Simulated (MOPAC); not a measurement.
**C2H4Ge (SMILES C#[C][GeH3]) at AM1**

Aim: the adiabatic ionisation energy of C2H4Ge at AM1, from 2 runs. 

Program for the calculation: MOPAC 23.2.5.

### 1 Starting point

The species is C2H4Ge (7 atoms), meant as a singlet with charge 0. SMILES: `C#[C][GeH3]`. All atoms were displaced at random from a relaxed shape. The run starts from this shape.

Bond lengths: C1–C2 1.190 Å, C2–Ge3 1.904 Å, C1–H4 1.100 Å, Ge3–H5 1.539 Å, Ge3–H6 1.544 Å, Ge3–H7 1.537 Å. Angles: C1–C2–Ge3 179.1°, C2–C1–H4 178.5°, C2–Ge3–H5 108.8°, C2–Ge3–H6 107.7°, C2–Ge3–H7 108.3°, H5–Ge3–H6 110.1°, H5–Ge3–H7 110.6°, H6–Ge3–H7 111.2°.

### 2 A structure relaxation at AM1

The input, run.mop:

```
bonds gnorm=0.02 precise ef disp cycles=300 am1 aux(precision=9) threads=1
optimise of C2H4Ge
C#[C][GeH3]
C     -0.798343    -1.825327     0.119381
C     -0.321834    -0.737477     0.050059
Ge     0.458687     0.993713    -0.084246
H     -1.252240    -2.823338     0.207893
H      0.114117     1.586948    -1.462261
H     -0.144826     1.868002     1.035544
H      1.980614     0.851894     0.079211
```

Command:

```bash
$ mopac run.mop
```

run.out, cut to the lines that bear on the results:

```text
MOPAC v23.2.5
AM1 CALCULATION RESULTS
[...]
 *  GNORM      - EXIT WHEN GRADIENT NORM DROPS BELOW 0.020
[...]
           Empirical Formula: C2 H4 Ge  =     7 atoms
      MOLECULAR POINT GROUP   :   C1
[...]
 CYCLE:     1 TIME:   0.000 TIME LEFT:  2.00D  GRAD.:    75.477 HEAT:  74.64922
[...]
 CYCLE:    24 TIME:   0.000 TIME LEFT:  2.00D  GRAD.:     0.014 HEAT:  73.60662
[...]
     SCF FIELD WAS ACHIEVED
[...]
                              SUM =         73.60662 KCAL/MOL = FINAL HEAT OF FORMATION
          TOTAL ENERGY            =       -390.47339 EV
          ELECTRONIC ENERGY       =      -1006.41152 EV
          CORE-CORE REPULSION     =        615.93813 EV
          COSMO AREA              =        109.11 SQUARE ANGSTROMS
          COSMO VOLUME            =         95.04 CUBIC ANGSTROMS
          GRADIENT NORM           =          0.01376          =       0.00520 PER ATOM
          IONIZATION POTENTIAL    =         10.862751 EV
          HOMO LUMO ENERGIES (EV) =        -10.863  0.818
          NO. OF FILLED LEVELS    =          8
          MOLECULAR WEIGHT        =        100.6436         POINT GROUP:  C3v
[...]
                             CARTESIAN COORDINATES
   1    C       -0.797743891    -1.814045793     0.123706187
   2    C       -0.309313752    -0.721139191     0.043292360
   3   Ge        0.450364656     0.979742355    -0.081983796
   4    H       -1.229990480    -2.781127738     0.194871520
   5    H        0.111337127     1.570922203    -1.461995651
   6    H       -0.133676865     1.864331296     1.033917227
   7    H        1.975333894     0.852599347     0.082823752
           Empirical Formula: C2 H4 Ge  =     7 atoms
      MOLECULAR POINT GROUP   :   C3v
[...]
              NET ATOMIC CHARGES AND DIPOLE CONTRIBUTIONS
  ATOM NO.   TYPE          CHARGE      No. of ELECS.   s-Pop       p-Pop
    1          C          -0.206449        4.2064     1.26842     2.93803
    2          C          -0.407965        4.4080     1.34537     3.06260
    3         Ge           0.792666        3.2073     0.86900     2.33833
    4          H           0.209267        0.7907     0.79073
    5          H          -0.129173        1.1292     1.12917
    6          H          -0.129179        1.1292     1.12918
    7          H          -0.129167        1.1292     1.12917
 DIPOLE           X         Y         Z       TOTAL
 POINT-CHG.     0.664     1.486    -0.110     1.631
 HYBRID        -0.507    -1.134     0.084     1.245
 SUM            0.157     0.352    -0.026     0.386
[...]
 * JOB ENDED NORMALLY *
[...]
```

Run time: 0.08 s. Hardware: 1 thread of Arm Neoverse N1, shared host.

The path in brief:

```csv
step,energy from the first frame kept (eV),largest force (eV/Å)
0,0.0000,2.4008
1,-0.0220,0.9747
2,-0.0354,0.5101
3,-0.0433,0.2401
4,-0.0445,0.0642
5,-0.0448,0.0468
6,-0.0449,0.0302
7,-0.0451,0.0286
8,-0.0451,0.0237
9,-0.0452,0.0122
10,-0.0452,0.0064
11,-0.0452,0.0059
12,-0.0452,0.0051
13,-0.0452,0.0060
14,-0.0452,0.0078
15,-0.0452,0.0064
16,-0.0452,0.0056
17,-0.0452,0.0031
18,-0.0452,0.0014
19,-0.0452,0.0010
20,-0.0452,0.0011
21,-0.0452,0.0017
22,-0.0452,0.0006
23,-0.0452,0.0003
```

After the run. Bond lengths: C1–C2 1.200 Å, C2–Ge3 1.867 Å, C1–H4 1.062 Å, Ge3–H5 1.539 Å, Ge3–H6 1.539 Å, Ge3–H7 1.539 Å. Angles: C1–C2–Ge3 180.0°, C2–C1–H4 180.0°, C2–Ge3–H5 108.7°, C2–Ge3–H6 108.7°, C2–Ge3–H7 108.7°, H5–Ge3–H6 110.2°, H5–Ge3–H7 110.2°, H6–Ge3–H7 110.2°.

### 3 The doublet cation: a structure relaxation at AM1

The input, c2h4ge.mop:

```
DOUBLET DISP UHF GNORM=0.05 CHARGE=1 CYCLES=300 AM1 AUX(PRECISION=6) THREADS=1
C2H4Ge

C     -0.797744 +1    -1.814046 +1     0.123706 +1
C     -0.309314 +1    -0.721139 +1     0.043292 +1
Ge     0.450365 +1     0.979742 +1    -0.081984 +1
H     -1.229990 +1    -2.781128 +1     0.194872 +1
H      0.111337 +1     1.570922 +1    -1.461996 +1
H     -0.133677 +1     1.864331 +1     1.033917 +1
H      1.975334 +1     0.852599 +1     0.082824 +1
```

Command:

```bash
$ mopac c2h4ge.mop
```

c2h4ge.out, cut to the lines that bear on the results:

```text
MOPAC v23.2.5
AM1 CALCULATION RESULTS
[...]
 *  GNORM      - EXIT WHEN GRADIENT NORM DROPS BELOW 0.050
[...]
           Empirical Formula: C2 H4 Ge  =     7 atoms
      MOLECULAR POINT GROUP   :   C3v
[...]
 CYCLE:     1 TIME:   0.008 TIME LEFT:  2.00D  GRAD.:   185.779 HEAT:  318.1298
[...]
 CYCLE:    87 TIME:   0.000 TIME LEFT:  2.00D  GRAD.:     0.048 HEAT:  267.4681
[...]
     SCF FIELD WAS ACHIEVED
[...]
                              SUM =        267.46812 KCAL/MOL = FINAL HEAT OF FORMATION
          TOTAL ENERGY            =       -382.06676 EV
          ELECTRONIC ENERGY       =      -1008.12316 EV
          CORE-CORE REPULSION     =        626.05640 EV
          COSMO AREA              =        110.11 SQUARE ANGSTROMS
          COSMO VOLUME            =         98.41 CUBIC ANGSTROMS
          GRADIENT NORM           =          0.04799          =       0.01814 PER ATOM
          IONIZATION POTENTIAL    =         13.981078 EV
          ALPHA SOMO LUMO (EV)    =        -13.981 -7.353
          BETA  SOMO LUMO (EV)    =        -16.785 -7.271
          NO. OF ALPHA ELECTRONS  =          8
          NO. OF BETA  ELECTRONS  =          7
          MOLECULAR WEIGHT        =        100.6436         POINT GROUP:  C1
[...]
              NET ATOMIC CHARGES AND DIPOLE CONTRIBUTIONS
  ATOM NO.   TYPE          CHARGE      No. of ELECS.   s-Pop       p-Pop
    1          C           0.167066        3.8329     1.31709     2.51584
    2          C          -0.396434        4.3964     1.28195     3.11449
    3         Ge           0.619617        3.3804     0.97683     2.40355
    4          H           0.285972        0.7140     0.71403
    5          H           0.004567        0.9954     0.99543
    6          H           0.314287        0.6857     0.68571
    7          H           0.004926        0.9951     0.99507
 DIPOLE           X         Y         Z       TOTAL
 POINT-CHG.    -1.388    -2.797     0.311     3.138
 HYBRID        -0.996    -0.651     0.937     1.514
 SUM           -2.384    -3.448     1.248     4.374
[...]
                    (S**2)  =    0.759223
[...]
 * JOB ENDED NORMALLY *
[...]
```

It took 0.24 s on 1 thread of Arm Neoverse N1, shared host.

Step by step:

| step | energy from the first frame kept (eV) | largest force (eV/Å) |
| --- | --- | --- |
| 0 | 0.0000 | 6.0377 |
| 4 | -0.2117 | 0.1353 |
| 8 | -0.2181 | 0.0910 |
| 12 | -0.2209 | 0.0429 |
| 16 | -0.2256 | 0.0755 |
| 20 | -0.2328 | 1.2658 |
| 24 | -0.2352 | 1.0151 |
| 28 | -0.2413 | 0.7853 |
| 32 | -0.2607 | 0.8179 |
| 36 | -0.3738 | 1.3018 |
| 40 | -0.4804 | 0.5694 |
| 44 | -0.5396 | 0.1910 |
| 48 | -0.5785 | 0.7897 |
| 52 | -1.5912 | 2.1827 |
| 56 | -1.9781 | 1.6674 |
| 60 | -2.1435 | 0.6219 |
| 64 | -2.1859 | 0.1522 |
| 68 | -2.1919 | 0.1170 |
| 72 | -2.1967 | 0.0643 |
| 76 | -2.1969 | 0.0121 |
| 80 | -2.1969 | 0.0043 |
| 84 | -2.1969 | 0.0020 |
| 86 | -2.1969 | 0.0014 |

After the run. Bond lengths: C1–C2 1.233 Å, C2–Ge3 2.085 Å, C1–H4 1.079 Å, Ge3–H5 1.554 Å, C2–H6 1.099 Å, Ge3–H7 1.554 Å. Angles: C1–C2–Ge3 113.0°, C1–C2–H6 144.6°, Ge3–C2–H6 102.4°, C2–C1–H4 176.4°, C2–Ge3–H5 112.7°, C2–Ge3–H7 112.6°, H5–Ge3–H7 125.8°.

### 4 Results

Level: AM1.

| quantity | value |
| --- | --- |
| run 1, AM1: total energy at the end | -14.34963 Eh |
| run 1, AM1: dipole moment | 0.39 D |
| run 1, AM1: HOMO energy | -10.86 eV |
| run 1, AM1: LUMO energy | 0.82 eV |
| run 1, AM1: HOMO–LUMO gap | 11.68 eV |
| run 1, AM1: heat of formation | 73.6 kcal/mol |
| doublet cation: total energy at the end | -14.04069 Eh |
| doublet cation: HOMO energy (over α and β) | -13.98 eV |
| doublet cation: LUMO energy (over α and β) | -7.35 eV |
| doublet cation: heat of formation | 267.5 kcal/mol |
| doublet cation: ⟨S²⟩ | 0.759 |
| adiabatic ionisation energy (to the doublet cation, no zero-point term) | 8.407 eV |

The adiabatic ionisation energy (to the doublet cation, no zero-point term) is 8.41 eV (811 kJ/mol). The second species lost a bond as it relaxed, so this leads to another structure. The optimisation (run 1, AM1) took 23 steps and changed the energy by -0.045 eV. The optimisation (doublet cation) took 86 steps and changed the energy by -2.197 eV. Bonds broke or formed on the way.
